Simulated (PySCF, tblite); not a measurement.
**C₄H₄BBrCl₂: geometry, infrared bands and NMR shifts**

Aim: predict the infrared bands and NMR shifts of C₄H₄BBrCl₂ (`C#C[C@@H](Br)CB(Cl)Cl`).

Programs: tblite 0.8.0 and PySCF 2.14.0, with density-fitted response routines of our own. Each step states its level of theory. These are calculated values for one molecule in the gas phase, unless marked as measured. Atoms are numbered from 0 throughout.

## Step 1: Starting geometry

12 atoms, charge 0, multiplicity 1; geometry from: force field or distance geometry start.

Bonds of the start (Å): C0–C1 1.21, C1–C2 1.47, C2–Br3 1.92, C2–C4 1.50, C4–B5 1.59, B5–Cl6 1.85, B5–Cl7 1.86, C0–H8 1.07, C2–H9 1.13, C4–H10 1.11, C4–H11 1.12.

## Step 2: Geometry optimisation with GFN2-xTB

The job: settings as JSON, then the geometry in Å.

```
{"job": {"kind": "relax", "xc": "GFN2-xTB", "basis": "xTB"}, "charge": 0, "multiplicity": 1}
C     -0.691800     2.148900     0.586500
C     -0.772400     0.960300     0.393800
C     -0.818700    -0.498100     0.197800
Br    -2.613400    -1.088300    -0.122900
C      0.186100    -0.967700    -0.812700
B      1.595800    -0.541000    -0.201300
Cl     2.287100     1.043300    -0.864700
Cl     1.710000    -0.734400     1.642500
H     -0.622400     3.206900     0.739400
H     -0.495300    -0.965300     1.170800
H      0.064100    -0.482600    -1.808500
H      0.172200    -2.082500    -0.946700
```

The run is started by

```bash
OMP_NUM_THREADS=1 python probes_run.py task.json out
```

One launch serves the whole session: the jobs run in the order shown.

What it wrote:

```text
step      E/eV     max force
  0    -679.57532    2.775
  1    -679.86851    2.055
  2    -680.03551    4.454
  3    -680.09446    4.051
  4    -680.20002    0.717
  5    -680.23148    0.646
  6    -680.30434    0.878
  7    -680.33251    0.696
  8    -680.36313    0.597
  9    -680.38171    0.532
 10    -680.40934    0.556
 11    -680.43525    0.658
 12    -680.45774    0.451
 13    -680.47132    0.297
 14    -680.47827    0.297
 15    -680.48348    0.250
 16    -680.49025    0.225
 17    -680.49687    0.204
 18    -680.50150    0.175
 19    -680.50434    0.170
 20    -680.50681    0.125
 21    -680.50886    0.106
 22    -680.51021    0.085
 23    -680.51119    0.084
 24    -680.51226    0.108
 25    -680.51378    0.117
 26    -680.51566    0.111
 27    -680.51738    0.097
 28    -680.51851    0.076
 29    -680.51927    0.071
 30    -680.51996    0.081
 31    -680.52066    0.072
 32    -680.52138    0.077
 33    -680.52214    0.084
 34    -680.52301    0.116
 35    -680.52397    0.123
 36    -680.52486    0.086
 37    -680.52549    0.062
 38    -680.52594    0.056
 39    -680.52640    0.086
 40    -680.52696    0.094
 41    -680.52756    0.075
 42    -680.52810    0.056
 43    -680.52855    0.059
 44    -680.52898    0.056
 45    -680.52938    0.049
 46    -680.52968    0.039
 47    -680.52989    0.036
 48    -680.53005    0.039
 49    -680.53025    0.038
 50    -680.53048    0.037
 51    -680.53068    0.038
 52    -680.53084    0.036
 53    -680.53104    0.042
 54    -680.53135    0.065
 55    -680.53184    0.090
 56    -680.53242    0.102
 57    -680.53295    0.093
 58    -680.53345    0.069
 59    -680.53398    0.070
 60    -680.53449    0.097
 61    -680.53494    0.090
 62    -680.53527    0.055
 63    -680.53556    0.043
 64    -680.53599    0.078
 65    -680.53661    0.141
 66    -680.53730    0.098
 67    -680.53783    0.149
 68    -680.53815    0.065
 69    -680.53847    0.117
 70    -680.53895    0.110
 71    -680.53954    0.132
 72    -680.54044    0.094
 73    -680.54077    0.047
 74    -680.54088    0.023
 75    -680.54093    0.022
 76    -680.54101    0.033
 77    -680.54109    0.028
 78    -680.54116    0.024
 79    -680.54120    0.016
 80    -680.54123    0.016
 81    -680.54128    0.024
 82    -680.54138    0.034
 83    -680.54154    0.046
 84    -680.54180    0.051
 85    -680.54214    0.058
 86    -680.54255    0.071
 87    -680.54316    0.099
 88    -680.54414    0.115
 89    -680.54550    0.079
 90    -680.54451    0.275
 91    -680.54748    0.105
 92    -680.54857    0.080
 93    -680.54957    0.092
 94    -680.55055    0.105
 95    -680.55173    0.066
 96    -680.55232    0.131
 97    -680.55324    0.054
 98    -680.55365    0.035
 99    -680.55392    0.046
100    -680.55404    0.054
101    -680.55425    0.047
102    -680.55458    0.053
103    -680.55505    0.068
104    -680.55520    0.101
105    -680.55575    0.034
106    -680.55588    0.021
107    -680.55593    0.022
108    -680.55595    0.013
109    -680.55597    0.014
110    -680.55598    0.011
111    -680.55598    0.008
```

The steps of the relaxation: (not every step is listed)

| step | energy from step 0 (eV) | largest force (eV/Å) |
| --- | --- | --- |
| 0 | 0.0000 | 2.7751 |
| 1 | -0.2932 | 2.0551 |
| 2 | -0.4602 | 4.4539 |
| 3 | -0.5191 | 4.0505 |
| 4 | -0.6247 | 0.7173 |
| 5 | -0.6562 | 0.6462 |
| 6 | -0.7290 | 0.8778 |
| 7 | -0.7572 | 0.6959 |
| 8 | -0.7878 | 0.5968 |
| 17 | -0.9215 | 0.2036 |
| 26 | -0.9403 | 0.1112 |
| 35 | -0.9486 | 0.1232 |
| 44 | -0.9537 | 0.0560 |
| 53 | -0.9557 | 0.0425 |
| 62 | -0.9599 | 0.0554 |
| 71 | -0.9642 | 0.1323 |
| 80 | -0.9659 | 0.0158 |
| 89 | -0.9702 | 0.0793 |
| 98 | -0.9783 | 0.0349 |
| 106 | -0.9806 | 0.0210 |
| 107 | -0.9806 | 0.0217 |
| 108 | -0.9806 | 0.0132 |
| 109 | -0.9806 | 0.0137 |
| 110 | -0.9807 | 0.0107 |
| 111 | -0.9807 | 0.0084 |

Close pairs (by a distance rule), those that changed most:

| bond | before (Å) | after (Å) | change (Å) |
| --- | --- | --- | --- |
| B5–Cl7 | 1.857 | 1.717 | -0.140 |
| B5–Cl6 | 1.851 | 1.715 | -0.137 |
| C2–Br3 | 1.916 | 1.999 | +0.083 |
| C2–H9 | 1.127 | 1.093 | -0.034 |
| C1–C2 | 1.472 | 1.439 | -0.033 |
| C2–C4 | 1.500 | 1.528 | +0.027 |
| C4–H11 | 1.123 | 1.096 | -0.027 |
| C0–H8 | 1.071 | 1.049 | -0.022 |

The next job starts from the end point, and lists it.

## Step 3: Infrared spectrum with GFN2-xTB

The job: settings as JSON, then the geometry in Å.

```
{"job": {"kind": "ir", "xc": "GFN2-xTB", "basis": "xTB"}, "charge": 0, "multiplicity": 1}
C     -1.078524     2.137293     0.782520
C     -0.947933     0.964895     0.578575
C     -0.844544    -0.440411     0.285216
Br    -2.596304    -1.065400    -0.448514
C      0.261238    -0.745308    -0.723975
B      1.735979    -0.438020    -0.197850
Cl     3.045990    -0.436147    -1.304034
Cl     2.051257    -0.134997     1.462514
H     -1.168750     3.163048     0.982716
H     -0.717906    -1.014456     1.206151
H      0.063737    -0.188448    -1.645111
H      0.196959    -1.802736    -1.004234
```

What it wrote:

```text
mode    cm-1     km/mol
  1      19.9      0.13
  2      55.6      2.73
  3      84.3      3.06
  4     129.1      1.79
  5     156.0      2.52
  6     190.7      0.32
  7     254.3      3.05
  8     290.9      0.48
  9     348.9      2.79
 10     376.5      3.99
 11     469.2      1.71
 12     523.8      1.71
 13     603.1     17.08
 14     667.9     20.80
 15     693.5     18.11
 16     771.2     51.34
 17     796.2     59.33
 18     935.0     19.96
 19     986.8    119.35
 20    1092.7     37.40
 21    1110.7      9.34
 22    1161.5     15.23
 23    1256.9     53.98
 24    1285.0     61.31
 25    1440.2     15.40
 26    2280.0      3.32
 27    2936.3      0.64
 28    2945.3      8.77
 29    2969.5      1.98
 30    3398.7     11.94
```

The strongest bands and the atoms that carry them (share of the mass-weighted mode):

| cm⁻¹ | km/mol | atoms |
| --- | --- | --- |
| 668 | 20.8 | H8 80 %, C0 11 % |
| 771 | 51.3 | B5 41 %, C4 21 %, H11 14 % |
| 796 | 59.3 | B5 43 %, C4 16 %, H11 11 % |
| 935 | 20.0 | C2 36 %, C4 15 %, H11 15 %, C0 10 % |
| 987 | 119.3 | B5 59 %, C4 20 % |
| 1093 | 37.4 | C2 35 %, C4 27 %, H9 23 % |
| 1257 | 54.0 | H11 40 %, C2 21 %, H9 19 %, C4 11 % |
| 1285 | 61.3 | H10 39 %, H9 27 %, C4 16 %, C2 13 % |

## Step 4: Shielding tensors: PBE0/pcSseg-1

The job, as its differences from that of step 3:

```diff
@@ -1,2 +1,2 @@
-{"job": {"kind": "ir", "xc": "GFN2-xTB", "basis": "xTB"}, "charge": 0, "multiplicity": 1}
+{"job": {"kind": "nmr", "xc": "PBE0", "basis": "pcSseg-1"}, "charge": 0, "multiplicity": 1}
 C     -1.078524     2.137293     0.782520
```

Method: GIAO PBE0/pcSseg-1 NMR shielding, non-relativistic, gas phase.

What it wrote:

```text
coarse grid: 55752 points
cycle   1  E = -3673.0389151395  dE = -1.375e-01  |g| = 7.909e-01  |ddm| = 3.510e+00
cycle   2  E = -3673.0291758645  dE =  9.739e-03  |g| = 5.841e-01  |ddm| = 1.010e+00
cycle   3  E = -3673.0767587385  dE = -4.758e-02  |g| = 2.723e-01  |ddm| = 6.623e-01
cycle   4  E = -3673.0927574722  dE = -1.600e-02  |g| = 1.129e-01  |ddm| = 2.832e-01
cycle   5  E = -3673.0956942195  dE = -2.937e-03  |g| = 1.815e-02  |ddm| = 8.666e-02
cycle   6  E = -3673.0957642952  dE = -7.008e-05  |g| = 4.986e-03  |ddm| = 1.930e-02
cycle   7  E = -3673.0957707590  dE = -6.464e-06  |g| = 1.025e-03  |ddm| = 7.265e-03
final grid: 114096 points
cycle   8  E = -3673.0957793224  dE =  1.331e-07  |g| = 1.350e-03  |ddm| = 3.690e-03
cycle   9  E = -3673.0957789265  dE =  3.959e-07  |g| = 1.895e-03  |ddm| = 3.650e-03
cycle  10  E = -3673.0957797690  dE = -8.425e-07  |g| = 1.435e-04  |ddm| = 2.058e-03
cycle  11  E = -3673.0957797736  dE = -4.536e-09  |g| = 4.500e-05  |ddm| = 1.426e-04
cycle  12  E = -3673.0957797740  dE = -4.356e-10  |g| = 1.486e-05  |ddm| = 3.968e-05
converged SCF energy = -3673.0957797740

GIAO shielding tensors (ppm)
atom      isotropic    diamagn.    paramagn.     s11        s22        s33       span
  0 C      100.310     257.293    -156.983     39.211     42.902    218.816    179.605
  1 C       98.011     262.821    -164.810    -10.633      3.028    301.638    312.271
  2 C      137.712     236.544     -98.831    106.544    135.403    171.190     64.646
  3 Br    1841.569    3120.780   -1279.211   1034.350   1504.832   2985.525   1951.175
  4 C      139.763     250.203    -110.441    114.419    130.277    174.592     60.173
  5 B       39.152     187.837    -148.685     -0.542     30.276     87.721     88.263
  6 Cl     664.632    1145.962    -481.330    368.403    732.704    892.789    524.385
  7 Cl     658.356    1147.123    -488.767    353.166    686.413    935.489    582.323
  8 H       29.403      33.732      -4.330     24.598     24.967     38.643     14.045
  9 H       26.801      26.438       0.362     20.936     26.777     32.689     11.752
 10 H       29.062      29.078      -0.016     24.480     29.870     32.837      8.357
 11 H       29.468      28.635       0.834     23.789     31.027     33.588      9.799
```

Wall time 71 s (1 thread of Arm Neoverse N1, shared host); peak memory 1 GiB.

Shifts follow as δ = σ(reference) − σ, with reference shieldings (ppm) from runs at the same level and on the same kind of geometry: 1H TMS 31.72, 13C TMS 186.9, 11B BF3·OEt2 100.1, 35Cl HCl 950, 79Br HBr 2622. The references are single molecules in the gas phase. Atoms listed in one row are averaged.

| atoms | environment | σ (ppm) | δ (ppm) | δ scaled to CDCl3 |
| --- | --- | --- | --- | --- |
| C1 | alkyne carbon | 98.0 | 88.9 | 84.9 |
| C0 | terminal alkyne carbon | 100.3 | 86.6 | 82.6 |
| C2 | propargylic sp3 CH bonded to Br | 137.7 | 49.2 | 31.3 |
| C4 | sp3 CH2 bonded to B | 139.8 | 47.2 | 44.1 |
| H9 | hydrogen on a propargylic sp3 CH bonded to Br | 26.80 | 4.92 | 4.74 |
| H10 | hydrogen on an sp3 CH2 bonded to B | 29.06 | 2.65 | 2.61 |
| H8 | hydrogen on a terminal alkyne carbon | 29.40 | 2.31 | 2.29 |
| H11 | hydrogen on an sp3 CH2 bonded to B | 29.47 | 2.25 | 2.23 |
| Br3 | bromine bonded to C | 1842 | 780 | – |
| B5 | boron bonded to C, 2 Cl | 39.2 | 60.9 | – |
| Cl6, Cl7 | chlorine bonded to B | 661 | 288 | – |

The scaled column applies a straight-line fit of computed shieldings to shifts measured in CDCl3, with any fitted terms for Cl, Br or S neighbours (root-mean-square error 0.16 ppm for H, 1.9 ppm for C).

The run also stored atomic charges by several schemes (e):

| atoms | Mulliken | IAO | Hirshfeld | ESP fit |
| --- | --- | --- | --- | --- |
| C0 | -0.34 | -0.21 | -0.09 | -0.47 |
| C1 | 0.35 | -0.04 | -0.06 | 0.20 |
| C2 | -0.31 | -0.13 | 0.01 | -0.41 |
| Br3 | -0.10 | -0.07 | -0.05 | -0.07 |
| C4 | -0.34 | -0.41 | -0.15 | 0.08 |
| B5 | 0.47 | 0.15 | 0.18 | 0.24 |
| Cl6, Cl7 | -0.16 | -0.02 | -0.04 | -0.11 |

Mayer bond orders: C0–C1 2.52, C1–C2 0.91, C2–Br3 1.06, C2–C4 0.99, C4–B5 0.98, B5–Cl6 1.19, B5–Cl7 1.20.

Orbitals, density, ELF and potential are computed afterwards from the orbital file.

Frontier orbitals at PBE0/pcSseg-1, with the share of their density that lies nearest to each atom:

| orbital | energy (eV) | lies on |
| --- | --- | --- |
| HOMO | -7.94 | Br3 61 %; C0 19 %; C1 14 % |
| LUMO | -1.58 | B5 53 %; Cl6, Cl7 about 12 % each; H11 7 % |

ELF in a plane through or near 6 of the atoms.

Ten even steps from '0' (0.00) to '9' (1.00):
```
0000000000000000000000000000
0000000000000000000000000000
0000000000000000000000000000
0000000000000000000000000000
0000133100001000000001000000
0003577610011100122379720000
0015788741222000355699950000
0026787774232003786379830000
0025788873324005777246310000
0003565435997326253876310000
0001221126854758745764200000
0000000037842973652100000000
0000000399995457643100000000
0000000399980155226863000000
0000000058410472673875000000
0000000000002783434864000000
0000000000003688766531000000
0000000000000344432100000000
0000000000000011100000000000
0000000000000000000000000000
```
The map spans 11.2 Å across and 10.4 Å up, centred on the molecule. Atoms in the plane (x, y in Å): C0 (2.3, 1.0), C1 (1.5, 0.2), Br3 (1.2, -2.6), C4 (-0.9, -0.6), B5 (-1.6, 0.8), H11 (-1.5, -1.4).

On the surface of density 0.002 e/bohr³ the electrostatic potential runs from -0.75 V near Br3 to 1.59 V near H8.

## Step 5: Summary of results

| quantity | value |
| --- | --- |
| strongest single infrared mode (GFN2-xTB) | 987 cm⁻¹, 119 km/mol |
| zero-point energy (GFN2-xTB) | 43.2 kcal/mol |
| 13C shifts against TMS (PBE0/pcSseg-1) | 88.9, 86.6, 49.2, 47.2 ppm |
| 1H shifts against TMS (PBE0/pcSseg-1) | 4.92, 2.65, 2.31, 2.25 ppm |
| 79Br shifts against HBr (PBE0/pcSseg-1) | 780 ppm |
| 11B shifts against BF3·OEt2 (PBE0/pcSseg-1) | 60.9 ppm |
| 35Cl shifts against HCl (PBE0/pcSseg-1, means over atoms taken as alike) | 288 ppm |
| surface potential, least and greatest | -0.75 V and 1.59 V |

What this shows: Relaxing lowered the energy by 0.981 eV in 111 steps; the close pair that moved most is B5–Cl7, from 1.857 to 1.717 Å. All 30 modes are real, so the xTB geometry is a minimum. The strongest single mode, at 987 cm⁻¹, moves mainly B5. Unscaled tight-binding wavenumbers are off by several per cent, some by more. Its intensities can rank the bands wrongly. C2 stands next to heavy halogen, whose spin-orbit shielding this run leaves out, so the computed shift lies too far downfield, most of all for carbon beside Br or I. H9 (hydrogen on a propargylic sp3 CH bonded to Br) lies farthest downfield among hydrogen, at 4.92 ppm; its carbon carries Br, which withdraws density. At PBE0/pcSseg-1: The largest span, 1951 ppm, is at Br3, where the paramagnetic term is -1279 ppm. At PBE0/pcSseg-1, counted by nearest atom on the grid, the HOMO lies on Br3 61 %; C0 19 %, the LUMO on B5 53 %; Cl6, Cl7 about 12 % each. Spin-orbit coupling is left out, which matters for shieldings and couplings at and beside the heavy atoms.
